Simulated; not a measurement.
**Al₂H₄SO: an energy map over two coordinates**

Aim: map the energy of Al2H4OS, SMILES [AlH2][O][AlH][SH] over two coordinates, and find its wells, ridges and stiffness.

Program: an electronic-structure code. Level of theory: RKS r2SCAN-D4/def2-SVP. These are calculated values, not measurements.

**1. The starting structure**

SMILES `[AlH2][O][AlH][SH]`, 8 atoms, charge 0, spin multiplicity 1.

Atoms are counted from 1 here; the program's logs count them from 0.

Bond lengths: Al1–O2 1.717 Å, Al1–H5 1.598 Å, Al1–H6 1.598 Å, O2–Al3 1.713 Å, Al3–S4 2.198 Å, Al3–H7 1.588 Å, S4–H8 1.364 Å. Angles: O2–Al1–H5 117.9°, O2–Al1–H6 118.0°, H5–Al1–H6 124.1°, Al1–O2–Al3 176.0°, O2–Al3–S4 119.7°, O2–Al3–H7 121.3°, S4–Al3–H7 119.0°, Al3–S4–H8 93.3°.

As a file:

| atom | x (Å) | y (Å) | z (Å) |
| --- | --- | --- | --- |
| Al1 | -0.6725 | 1.5241 | -1.1539 |
| O2 | -0.2320 | 0.3626 | 0.0318 |
| Al3 | 0.1577 | -0.7239 | 1.2970 |
| S4 | 1.3465 | -2.5204 | 0.8611 |
| H5 | 0.2974 | 2.7750 | -1.3731 |
| H6 | -2.0160 | 1.2766 | -1.9821 |
| H7 | -0.3140 | -0.4566 | 2.7894 |
| H8 | 1.4331 | -2.2373 | -0.4702 |

This geometry comes from a loose relaxation at PBE in a small basis, which is not shown.

**2. Relaxing the molecule**

File input.yaml:

```yaml
crystal:
  periodic: [false, false, false]
  atoms:
    - { symbol: Al, position_ang: [-0.67254, 1.524126, -1.153937] }
    - { symbol: O, position_ang: [-0.232, 0.362556, 0.031769] }
    - { symbol: Al, position_ang: [0.157659, -0.723863, 1.297026] }
    - { symbol: S, position_ang: [1.346486, -2.520441, 0.861125] }
    - { symbol: H, position_ang: [0.297414, 2.774989, -1.373055] }
    - { symbol: H, position_ang: [-2.016045, 1.276574, -1.982087] }
    - { symbol: H, position_ang: [-0.314007, -0.456622, 2.789398] }
    - { symbol: H, position_ang: [1.433052, -2.237309, -0.47023] }
basis:
  gaussian: { orbitals: def2-SVP }
hamiltonian:
  xc: r2scan
  dispersion: d4
output:
  forces: true
relax:
  f_tol: 0.003
  max_steps: 120
```

Run with:

```sh
dft run input.yaml --threads 1 --pin off --max-ram 2560MiB --backend cpu --events-out ev --progress --plain --runs-dir out
```

The program printed, cut to the lines that bear on the results:

```text
Warning: RAYON_NUM_THREADS=1 ignored (pool sized by the plan → 1); use --threads N
[...]
Functional definition: r2SCAN
[...]
966 factors; their error is unknown
[...]
mean field -26132.77139442 eV, -960.3616353163 hartree, gradient 9.1e-6 eV, S^2 0.000000; 0 other end points of the search recorded, 0 dependent functions left out
[...]
reference -26132.77140770 eV, -960.3616358044 hartree; 27, 27 occupied and 61, 61 virtual orbitals, 966 factors
relax step   1: F+E_penalty+E_count = -26132.81107904 eV  Δ(F+E_penalty+E_count) = +0.000e0 eV  max|allowed force component| = 2.742e-1 eV/Å  Δτ_max = 0.0000 Å  (27 SCF iters, accepted)
[...]
relax step   7: F+E_penalty+E_count = -26132.82289371 eV  Δ(F+E_penalty+E_count) = -7.958e-6 eV  max|allowed force component| = 1.885e-3 eV/Å  Δτ_max = 0.0072 Å  (24 SCF iters, accepted)
[...]
relax step   8: F+E_penalty+E_count = -26132.82289813 eV  Δ(F+E_penalty+E_count) = -4.424e-6 eV  max|allowed force component| = 1.733e-3 eV/Å  Δτ_max = 0.0046 Å  (23 SCF iters, accepted)
966 factors; their error is unknown
[...]
mean field -26132.78304543 eV, -960.3620634831 hartree, gradient 1.3e-5 eV, S^2 0.000000; 1 other end points of the search recorded, 0 dependent functions left out
[...]
reference -26132.78305869 eV, -960.3620639704 hartree; 27, 27 occupied and 61, 61 virtual orbitals, 966 factors
Total energy: -26132.82291139 eV, -960.3635285301 hartree
Atom 0 at    -0.667958     1.514972    -1.145312 Å, force    -0.000004    -0.001207     0.000418 eV/Å
Atom 1 at    -0.220688     0.357021     0.022288 Å, force    -0.000860     0.001733    -0.000175 eV/Å
Atom 2 at     0.155024    -0.717848     1.283443 Å, force    -0.000540    -0.000662     0.001480 eV/Å
Atom 3 at     1.334311    -2.510185     0.861183 Å, force     0.000392     0.000800    -0.000699 eV/Å
Atom 4 at     0.294017     2.751124    -1.381447 Å, force     0.000530    -0.000395    -0.000569 eV/Å
Atom 5 at    -2.017305     1.290049    -1.944074 Å, force     0.000192     0.000348     0.000165 eV/Å
Atom 6 at    -0.327225    -0.457018     2.760644 Å, force     0.000054    -0.000319    -0.000511 eV/Å
Atom 7 at     1.449843    -2.228105    -0.456716 Å, force     0.000237    -0.000299    -0.000108 eV/Å
Dipole moment:    -0.070129     0.179840    -0.178077 e Å
```

It took 36 s on 1 thread of AMD EPYC 7B13 (Zen 3), shared host; peak memory 0.16 GiB.

Step by step:

```csv
step,energy from step 1 (eV),largest force component (eV/Å)
1,0.0000,0.2742
2,-0.0101,0.1380
3,-0.0117,0.0146
4,-0.0117,0.0076
5,-0.0118,0.0024
6,-0.0118,0.0025
7,-0.0118,0.0019
8,-0.0118,0.0017
```

Close pairs (by a distance rule), those that changed most:

```csv
bond,before (Å),after (Å),change (Å)
Al1–H5,1.598,1.584,-0.014
O2–Al3,1.713,1.699,-0.013
Al1–H6,1.598,1.584,-0.013
Al1–O2,1.717,1.704,-0.013
Al3–H7,1.588,1.576,-0.012
Al3–S4,2.198,2.187,-0.011
S4–H8,1.364,1.353,-0.011
```

**3. Setting up the map**

The axes are (1) angle Al1–O2–Al3 (carried through 180): 11 values from 140 to 220 °; (2) change of the bonds O2–Al1, O2–Al3, all alike: 11 values from −0.187 to 0.289 Å.

Nothing else is relaxed (all other coordinates rigid). Energies count from the relaxed molecule at the same level. Points are written as (first, second).

Below, 3 of the grid's runs; all are launched alike.

**4. Point (188°, −0.140 Å)**

File input.yaml:

```yaml
crystal:
  periodic: [false, false, false]
  atoms:
    - { symbol: Al, position_ang: [-0.545026, 1.321177, -1.165917] }
    - { symbol: O, position_ang: [-0.220688, 0.357021, 0.022288] }
    - { symbol: Al, position_ang: [0.208816, -0.72448, 1.059951] }
    - { symbol: S, position_ang: [1.393889, -2.441327, 0.404567] }
    - { symbol: H, position_ang: [0.457606, 2.511803, -1.459804] }
    - { symbol: H, position_ang: [-1.85217, 1.046406, -2.017514] }
    - { symbol: H, position_ang: [-0.191175, -0.613962, 2.579988] }
    - { symbol: H, position_ang: [1.427257, -2.034953, -0.885209] }
basis:
  gaussian: { orbitals: def2-SVP }
hamiltonian:
  xc: r2scan
  dispersion: d4
output:
  forces: true
```

Run with:

```sh
dft run input.yaml --threads 1 --pin off --max-ram 2560MiB --backend cpu --events-out ev --progress --plain --runs-dir out
```

The program printed, cut to the lines that bear on the results:

```text
Warning: RAYON_NUM_THREADS=1 ignored (pool sized by the plan → 1); use --threads N
[...]
Functional definition: r2SCAN
[...]
966 factors; their error is unknown
[...]
mean field -26132.00941154 eV, -960.3336329621 hartree, gradient 8.7e-6 eV, S^2 0.000000; 0 other end points of the search recorded, 0 dependent functions left out
[...]
reference -26132.00942460 eV, -960.3336334419 hartree; 27, 27 occupied and 61, 61 virtual orbitals, 966 factors
Total energy: -26132.05122046 eV, -960.3351694115 hartree
Atom 0 at    -0.545026     1.321177    -1.165917 Å, force    -1.277511     3.700378    -4.414727 eV/Å
Atom 1 at    -0.220688     0.357021     0.022288 Å, force    -0.354658     0.454094     0.354963 eV/Å
Atom 2 at     0.208816    -0.724480     1.059951 Å, force     1.582315    -4.096036     4.122798 eV/Å
Atom 3 at     1.393889    -2.441327     0.404567 Å, force     0.044382    -0.071314     0.001216 eV/Å
Atom 4 at     0.457606     2.511803    -1.459804 Å, force     0.001971     0.046655    -0.048785 eV/Å
Atom 5 at    -1.852170     1.046406    -2.017514 Å, force    -0.025810     0.029964    -0.055059 eV/Å
Atom 6 at    -0.191175    -0.613962     2.579988 Å, force     0.019660    -0.045691     0.036144 eV/Å
Atom 7 at     1.427257    -2.034953    -0.885209 Å, force     0.009650    -0.018049     0.003450 eV/Å
Dipole moment:    -0.086390     0.196818    -0.151572 e Å
```

It took 4.5 s on 1 thread of AMD EPYC 7B13 (Zen 3), shared host; peak memory 0.15 GiB.

Energy on the map's scale: 17.8 kcal/mol.

**5. The run at (172°, 0.003 Å)**

File input.yaml:

```yaml
crystal:
  periodic: [false, false, false]
  atoms:
    - { symbol: Al, position_ang: [-0.690975, 1.541216, -1.113906] }
    - { symbol: O, position_ang: [-0.220688, 0.357021, 0.022288] }
    - { symbol: Al, position_ang: [0.132255, -0.69217, 1.315288] }
    - { symbol: S, position_ang: [1.307846, -2.499603, 0.951056] }
    - { symbol: H, position_ang: [0.261421, 2.787542, -1.334913] }
    - { symbol: H, position_ang: [-2.050336, 1.327589, -1.898666] }
    - { symbol: H, position_ang: [-0.369251, -0.394942, 2.779141] }
    - { symbol: H, position_ang: [1.443316, -2.248577, -0.371218] }
basis:
  gaussian: { orbitals: def2-SVP }
hamiltonian:
  xc: r2scan
  dispersion: d4
output:
  forces: true
```

Run with:

```sh
dft run input.yaml --threads 1 --pin off --max-ram 2560MiB --backend cpu --events-out ev --progress --plain --runs-dir out
```

The program printed, cut to the lines that bear on the results:

```text
Warning: RAYON_NUM_THREADS=1 ignored (pool sized by the plan → 1); use --threads N
[...]
Functional definition: r2SCAN
[...]
966 factors; their error is unknown
[...]
mean field -26132.78207634 eV, -960.3620278695 hartree, gradient 7.3e-6 eV, S^2 0.000000; 0 other end points of the search recorded, 0 dependent functions left out
[...]
reference -26132.78208960 eV, -960.3620283567 hartree; 27, 27 occupied and 61, 61 virtual orbitals, 966 factors
Total energy: -26132.82183911 eV, -960.3634891246 hartree
Atom 0 at    -0.690975     1.541216    -1.113906 Å, force     0.027396    -0.062128     0.044722 eV/Å
Atom 1 at    -0.220688     0.357021     0.022288 Å, force    -0.018464     0.018965     0.029657 eV/Å
Atom 2 at     0.132255    -0.692170     1.315288 Å, force    -0.006464     0.037173    -0.074784 eV/Å
Atom 3 at     1.307846    -2.499603     0.951056 Å, force    -0.002602     0.005239     0.000570 eV/Å
Atom 4 at     0.261421     2.787542    -1.334913 Å, force     0.001265    -0.001722    -0.000623 eV/Å
Atom 5 at    -2.050336     1.327589    -1.898666 Å, force     0.001180    -0.000887     0.000282 eV/Å
Atom 6 at    -0.369251    -0.394942     2.779141 Å, force    -0.001480     0.001420     0.001414 eV/Å
Atom 7 at     1.443316    -2.248577    -0.371218 Å, force    -0.000830     0.001939    -0.001238 eV/Å
Dipole moment:    -0.068709     0.178263    -0.180115 e Å
```

It took 4.1 s on 1 thread of AMD EPYC 7B13 (Zen 3), shared host; peak memory 0.15 GiB.

Energy on the map's scale: 0.025 kcal/mol.

**6. The run at (204°, 0.051 Å)**

File input.yaml:

```yaml
crystal:
  periodic: [false, false, false]
  atoms:
    - { symbol: Al, position_ang: [-0.457979, 1.282251, -1.450213] }
    - { symbol: O, position_ang: [-0.220688, 0.357021, 0.022288] }
    - { symbol: Al, position_ang: [0.371272, -0.968552, 0.999717] }
    - { symbol: S, position_ang: [1.542635, -2.561474, 0.065909] }
    - { symbol: H, position_ang: [0.598147, 2.40791, -1.806192] }
    - { symbol: H, position_ang: [-1.710241, 0.937775, -2.357142] }
    - { symbol: H, position_ang: [0.080663, -1.046846, 2.54637] }
    - { symbol: H, position_ang: [1.473177, -2.007708, -1.166281] }
basis:
  gaussian: { orbitals: def2-SVP }
hamiltonian:
  xc: r2scan
  dispersion: d4
output:
  forces: true
```

Run with:

```sh
dft run input.yaml --threads 1 --pin off --max-ram 2560MiB --backend cpu --events-out ev --progress --plain --runs-dir out
```

The program printed, cut to the lines that bear on the results:

```text
Warning: RAYON_NUM_THREADS=1 ignored (pool sized by the plan → 1); use --threads N
[...]
Functional definition: r2SCAN
[...]
966 factors; their error is unknown
[...]
mean field -26132.66111026 eV, -960.3575824483 hartree, gradient 8.1e-5 eV, S^2 0.000000; 0 other end points of the search recorded, 0 dependent functions left out
[...]
reference -26132.66112348 eV, -960.3575829340 hartree; 27, 27 occupied and 61, 61 virtual orbitals, 966 factors
Total energy: -26132.70175526 eV, -960.3590761243 hartree
Atom 0 at    -0.457979     1.282251    -1.450213 Å, force     0.116656    -0.575973     1.055174 eV/Å
Atom 1 at    -0.220688     0.357021     0.022288 Å, force     0.357321    -0.418457    -0.440691 eV/Å
Atom 2 at     0.371272    -0.968552     0.999717 Å, force    -0.497657     1.022849    -0.581495 eV/Å
Atom 3 at     1.542635    -2.561474     0.065909 Å, force     0.013204    -0.009263    -0.028024 eV/Å
Atom 4 at     0.598147     2.407910    -1.806192 Å, force    -0.005535    -0.004149     0.016665 eV/Å
Atom 5 at    -1.710241     0.937775    -2.357142 Å, force    -0.000558    -0.000305     0.016733 eV/Å
Atom 6 at     0.080663    -1.046846     2.546370 Å, force    -0.000984     0.014870    -0.036450 eV/Å
Atom 7 at     1.473177    -2.007708    -1.166281 Å, force     0.017554    -0.029571    -0.001913 eV/Å
Dipole moment:    -0.072583     0.177858    -0.161840 e Å
```

Run time: 4.3 s. Hardware: 1 thread of AMD EPYC 7B13 (Zen 3), shared host; peak memory 0.15 GiB.

Energy on the map's scale: 2.8 kcal/mol.

**7. Energy over the grid**

121 points were computed. Energies in kcal/mol, from the relaxed molecule at the same level:

```csv
"change of the bonds O2–Al1, O2–Al3, all alike (Å) ↓, angle Al1–O2–Al3 (carried through 180) (°) →",140,148,156,164,172,180,188,196,204,212,220
0.289,36.2,36.5,36.8,37.1,37.3,37.4,37.5,37.4,37.3,37.2,37.1
0.242,27.4,27.5,27.7,27.9,28.0,28.1,28.2,28.2,28.2,28.3,28.4
0.194,19.3,19.2,19.2,19.2,19.3,19.4,19.5,19.6,19.7,20.0,20.4
0.146,12.3,12.0,11.8,11.8,11.8,11.8,12.0,12.2,12.4,12.8,13.4
0.099,6.9,6.4,6.1,5.9,5.8,5.9,6.0,6.3,6.7,7.3,8.1
0.051,3.3,2.6,2.1,1.8,1.7,1.7,1.9,2.3,2.8,3.5,4.5
0.003,2.1,1.2,0.6,0.2,0.0,0.0,0.3,0.7,1.4,2.3,3.4
−0.044,4.1,3.0,2.2,1.7,1.5,1.5,1.7,2.3,3.0,4.1,5.4
−0.092,10.1,8.8,7.9,7.3,7.0,6.9,7.2,7.8,8.7,9.9,11.4
−0.140,21.1,19.6,18.6,17.9,17.5,17.5,17.8,18.5,19.4,20.8,22.5
−0.187,38.0,36.4,35.2,34.4,34.0,33.9,34.3,35.0,36.1,37.5,39.4
```

The dipole moment (D) at each point:

| change of the bonds O2–Al1, O2–Al3, all alike (Å) ↓, angle Al1–O2–Al3 (carried through 180) (°) → | 140 | 148 | 156 | 164 | 172 | 180 | 188 | 196 | 204 | 212 | 220 |
| --- | --- | --- | --- | --- | --- | --- | --- | --- | --- | --- | --- |
| 0.289 | 1.199 | 1.208 | 1.213 | 1.216 | 1.221 | 1.226 | 1.232 | 1.236 | 1.235 | 1.226 | 1.205 |
| 0.242 | 1.193 | 1.209 | 1.219 | 1.226 | 1.231 | 1.234 | 1.236 | 1.233 | 1.224 | 1.206 | 1.172 |
| 0.194 | 1.190 | 1.211 | 1.225 | 1.234 | 1.240 | 1.241 | 1.239 | 1.231 | 1.215 | 1.188 | 1.144 |
| 0.146 | 1.188 | 1.214 | 1.231 | 1.242 | 1.247 | 1.247 | 1.242 | 1.230 | 1.209 | 1.175 | 1.123 |
| 0.099 | 1.189 | 1.218 | 1.237 | 1.248 | 1.253 | 1.252 | 1.245 | 1.231 | 1.206 | 1.167 | 1.110 |
| 0.051 | 1.194 | 1.223 | 1.242 | 1.253 | 1.258 | 1.256 | 1.249 | 1.233 | 1.206 | 1.166 | 1.105 |
| 0.003 | 1.202 | 1.230 | 1.247 | 1.257 | 1.261 | 1.260 | 1.252 | 1.237 | 1.211 | 1.171 | 1.111 |
| −0.044 | 1.213 | 1.238 | 1.253 | 1.261 | 1.264 | 1.262 | 1.256 | 1.242 | 1.219 | 1.182 | 1.126 |
| −0.092 | 1.229 | 1.248 | 1.259 | 1.264 | 1.265 | 1.264 | 1.259 | 1.249 | 1.231 | 1.200 | 1.150 |
| −0.140 | 1.248 | 1.260 | 1.265 | 1.266 | 1.266 | 1.266 | 1.263 | 1.258 | 1.246 | 1.224 | 1.182 |
| −0.187 | 1.270 | 1.274 | 1.272 | 1.268 | 1.266 | 1.266 | 1.267 | 1.268 | 1.264 | 1.251 | 1.219 |

**8. Summary of results**

| quantity | value |
| --- | --- |
| lowest point | (172°, 0.003 Å), 0.025 kcal/mol |
| highest computed point | (220°, −0.187 Å), 39.4 kcal/mol above the lowest |
| dipole moment (D) | 1.105 at (220°, 0.051 Å) to 1.274 at (148°, −0.187 Å); 1.261 at the lowest point |
| time for the whole task | 12 min on 1 thread, shared host |

**Reading.** The lowest computed point is at (172°, 0.003 Å), 0.025 kcal/mol from the relaxed molecule at the same level. The grid is coarse, so the lowest point of the scanned range may lie between grid points; coordinates that were held can hide deeper minima. The highest computed point, (220°, −0.187 Å), lies 39.4 kcal/mol above the lowest. Round the minimum the two coordinates are nearly uncoupled.
